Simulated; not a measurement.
# C₃H₅Sb, SMILES [SbH2][C]1=CC1: energies of removing a hydrogen

Computed with the Python package of the program (0.2.0).

Run as a notebook:

In [1]:
```python
import dft as az


def total_energy(molecule, charge=0, unpaired=0):
    calc = (
        molecule.calculation()
        .basis(gaussian="def2-SVP")
        .functional("r2scan0")
        .scf(lower_state_search="standard")
    )
    if charge:
        calc = calc.charge(charge)
    if unpaired:
        calc = calc.spin("collinear", total=unpaired)
    return calc.run(threads=1, backend="cpu").report["free_energy_ev"]
```

In [2]:
```python
GEOMETRY = """
Sb   -0.39530    2.02170   -0.73120
C     0.22290    0.20210    0.06250
C     1.22230   -0.80470    0.21130
C     0.07340   -0.93460    0.82320
H    -0.58330    1.36010   -2.36990
H    -2.11420    1.70660   -0.33490
H     2.28110   -1.17450    0.02980
H    -0.62090   -1.67280    0.32820
H     0.00260   -0.75000    1.96380
"""

def without(molecule, index):
    rest = az.Crystal.molecule()
    for i, site in enumerate(molecule.cartesian_sites):
        if i != index:
            rest = rest.atom(site.symbol, site.position_ang)
    return rest

molecule = az.Crystal.molecule()
for line in GEOMETRY.strip().splitlines():
    symbol, *xyz = line.split()
    molecule = molecule.atom(symbol, [float(v) for v in xyz])
```

In [3]:
```python
whole = total_energy(molecule, 0)
hydrogen = total_energy(az.Crystal.molecule().atom("H", (0, 0, 0)), 0, 1)
print(f"E(molecule) = {whole:.5f} eV, E(H) = {hydrogen:.5f} eV")
for index in [5, 6, 8]:
    radical = total_energy(without(molecule, index), 0, 1)
    print(f"H{index}: homolysis {23.060548 * (radical + hydrogen - whole):.1f} kcal/mol")
```
```text
E(molecule) = -9721.88368 eV, E(H) = -13.58464 eV
H5: homolysis 63.6 kcal/mol
H6: homolysis 115.2 kcal/mol
H8: homolysis 88.3 kcal/mol
```

Notes:
- The settings weren't tested for convergence.
- The geometry is a force-field or estimated start, not a minimum of this method, and the basis set is short of its limit. All parts are taken at fixed geometry, without zero-point energy.
- def2 sets replace the cores of elements past krypton by effective core potentials.
- The expectation value of S² is noticeably off S(S+1) in at least one run, so that state is spin-contaminated.
- The spin-orbit lowering of heavy atoms is left out.
- Timing: 84 s on 1 thread of Arm Neoverse V1, on a shared host, peak memory 0.34 GiB.

(Lines on the test bed's own set-up are left out of the output.)
